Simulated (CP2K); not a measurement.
**InF (SMILES [F][In]): a first try and a second**

Aim: a single-point energy of InF at GFN2-xTB.

The calculation is run with CP2K 2026.2.

1 further run of the same task is left out (set aside as unsound or not needed).

### 1 The structure to begin with

InF has 2 atoms, charge 0, and is taken as a singlet. As SMILES, `[F][In]`. Geometry: a GFN2-xTB relaxation, a rough one for these elements and not checked as a minimum.

Bond lengths: F1–In2 2.025 Å.

### 2 First attempt

File qs.inp:

```
&GLOBAL
 PROJECT qs
 RUN_TYPE ENERGY
 PRINT_LEVEL MEDIUM
&END GLOBAL
&FORCE_EVAL
 METHOD QUICKSTEP
 &DFT
  &QS
   METHOD XTB
   EPS_DEFAULT 1.0E-10
   &XTB
    GFN_TYPE TBLITE
    &TBLITE
     METHOD GFN2
    &END TBLITE
    CHECK_ATOMIC_CHARGES F
   &END XTB
  &END QS
  &POISSON
   PERIODIC NONE
   POISSON_SOLVER ANALYTIC
  &END POISSON
  &SCF
   SCF_GUESS ATOMIC
   EPS_SCF 1.0E-07
   MAX_SCF 2
   ADDED_MOS 4
   &DIAGONALIZATION
    ALGORITHM STANDARD
   &END DIAGONALIZATION
   &MIXING
    METHOD DIRECT_P_MIXING
    ALPHA 0.4
   &END MIXING
   &SMEAR ON
    METHOD FERMI_DIRAC
    ELECTRONIC_TEMPERATURE [K] 300
   &END SMEAR
  &END SCF
  &PRINT
   &MOMENTS
    PERIODIC F
    REFERENCE COM
    MAX_MOMENT 1
   &END MOMENTS
   &MO ON
    ENERGIES T
    OCCUPATION_NUMBERS T
    NDIGITS 6
    &EACH
     QS_SCF 0
    &END EACH
    ADD_LAST NUMERIC
   &END MO
   &HIRSHFELD OFF
   &END HIRSHFELD
  &END PRINT
 &END DFT
 &SUBSYS
  &CELL
   ABC 10 10 12
   PERIODIC NONE
  &END CELL
  &COORD
   F      0.000000     0.000000     0.000000
   In     0.000000     0.000000     2.025490
  &END COORD
  &TOPOLOGY
   &CENTER_COORDINATES
   &END CENTER_COORDINATES
  &END TOPOLOGY
 &END SUBSYS
&END FORCE_EVAL
```

Started as:

```console
$ OMP_NUM_THREADS=1 cp2k.psmp -i qs.inp > qs.out 2>&1
```

Output:

```text
CP2K| version string:                                       CP2K version 2026.2
 CP2K| Input file name                                                    qs.inp

[... 63 lines left out ...]
 xTB| tblite SCC mixer weight factor:                                  1.000E-02
[... 109 lines left out ...]
  Repulsive potential energy:                                   0.00088634959026
[... 2 lines left out ...]
  Non-self consistent dispersion energy:                        0.00000000000000
[... 4 lines left out ...]
  Total energy:                                                -6.05674268150271
[... 6 lines left out ...]
 *  \___/     SCF run NOT converged. To continue the calculation regardless,   *
 *    |             please set the keyword IGNORE_CONVERGENCE_FAILURE.         *
[... 5 lines left out ...]
 ===== Routine Calling Stack =====

            3 scf_env_do_scf
            2 qs_energies
            1 CP2K

Program received signal SIGABRT: Process abort signal.

Backtrace for this error:
#0  0x41f03412f957 in ???
#1  0x41f0549e4cac in __pthread_kill_implementation
#2  0x41f05498bfb7 in raise
#3  0x41f054975d37 in abort
#4  0x41f034802d83 in ???
#5  0x41f034804297 in ???
#6  0x41f0356d99ab in ???
#7  0x41f0356e3c7b in ???
#8  0x41f03555555b in ???
#9  0x41f0341da0cf in ???
#10  0x41f034ab745f in ???
#11  0x41f034ab9d0b in ???
#12  0x41f0341d0db3 in ???
#13  0x41f0341cef13 in ???
#14  0x41f054976573 in __libc_start_call_main
#15  0x41f054976657 in __libc_start_main_impl
#16  0x41f0341cf06f in ???
#17  0xffffffffffffffff in ???
```

Run time: 0.22 s. Hardware: 1 thread of Arm Neoverse V1, shared host.

### 3 What went wrong

The iterations ended before the threshold was met.

The telling line is `\___/     SCF run NOT converged. To continue the calculation regardless,`. Cause: few scf steps. Among its listed settings the sound run differs in this, and the input shows the rest: iteration cap 150 in place of 2.

### 4 Second attempt

File mol.inp:

```
&GLOBAL
  PROJECT_NAME mol
  RUN_TYPE ENERGY
  PRINT_LEVEL MEDIUM
&END GLOBAL

&FORCE_EVAL
  METHOD QUICKSTEP
  &DFT
    &QS
      METHOD XTB
      EPS_DEFAULT 1.0E-10
      &XTB
        GFN_TYPE TBLITE
        &TBLITE
          METHOD GFN2
        &END TBLITE
        CHECK_ATOMIC_CHARGES F
      &END XTB
    &END QS
    ! no periodic images
    &POISSON
      PERIODIC NONE
      POISSON_SOLVER ANALYTIC
    &END POISSON
    &SCF
      SCF_GUESS ATOMIC
      EPS_SCF 1.0E-07
      MAX_SCF 150
      ADDED_MOS 4
      &DIAGONALIZATION
        ALGORITHM STANDARD
      &END DIAGONALIZATION
      &MIXING
        METHOD DIRECT_P_MIXING
        ALPHA 0.4
      &END MIXING
      &SMEAR ON
        METHOD FERMI_DIRAC
        ELECTRONIC_TEMPERATURE [K] 300
      &END SMEAR
    &END SCF
    &PRINT
      &MOMENTS
        PERIODIC F
        REFERENCE COM
        MAX_MOMENT 1
      &END MOMENTS
      &MO ON
        ENERGIES T
        OCCUPATION_NUMBERS T
        NDIGITS 6
        &EACH
          QS_SCF 0
        &END EACH
        ADD_LAST NUMERIC
      &END MO
      &HIRSHFELD OFF
      &END HIRSHFELD
    &END PRINT
  &END DFT
  ! structure
  &SUBSYS
    &CELL
      ABC 10 10 12
      PERIODIC NONE
    &END CELL
    &COORD
      F      0.000000     0.000000     0.000000
      In     0.000000     0.000000     2.025490
    &END COORD
    &TOPOLOGY
      &CENTER_COORDINATES
      &END CENTER_COORDINATES
    &END TOPOLOGY
  &END SUBSYS
&END FORCE_EVAL
```

Started as:

```console
$ OMP_NUM_THREADS=1 cp2k.psmp -i mol.inp -o mol.out
```

Output:

```text
CP2K| version string:                                       CP2K version 2026.2
[...]
 GLOBAL| Method name                                                        CP2K
[...]
 GLOBAL| Run type                                                         ENERGY
[...]
                             - Atoms:                                          2
[...]
                             - Spherical basis functions:                     13
[...]
 Number of electrons:                                                         10
[...]
  *** SCF run converged in    11 steps ***
[...]
  Fermi energy:                                                -0.21327906125360
[...]
 TB_DIPOLE| Moment [Debye]          0.00000000       0.00000000       4.46569798
 TB_DIPOLE| Derivative [a.u.]       0.00000000       0.00000000       0.00000000
[...]
 ENERGY| Total FORCE_EVAL ( QS ) energy [hartree]             -6.057500433050293
[...]
```

Run time: 0.24 s. Hardware: 1 thread of Arm Neoverse V1, shared host.

### 5 Summary of results

At GFN2-xTB:

| quantity | value |
| --- | --- |
| total energy | -6.05750 Eh |
| dipole moment (from atomic charges alone) | 4.47 D |
| HOMO energy | -10.86 eV |
| LUMO energy | -4.87 eV |
| HOMO–LUMO gap | 5.99 eV |

What this shows: The dipole comes from point charges on the atoms alone, without atomic dipoles, so it is partial.
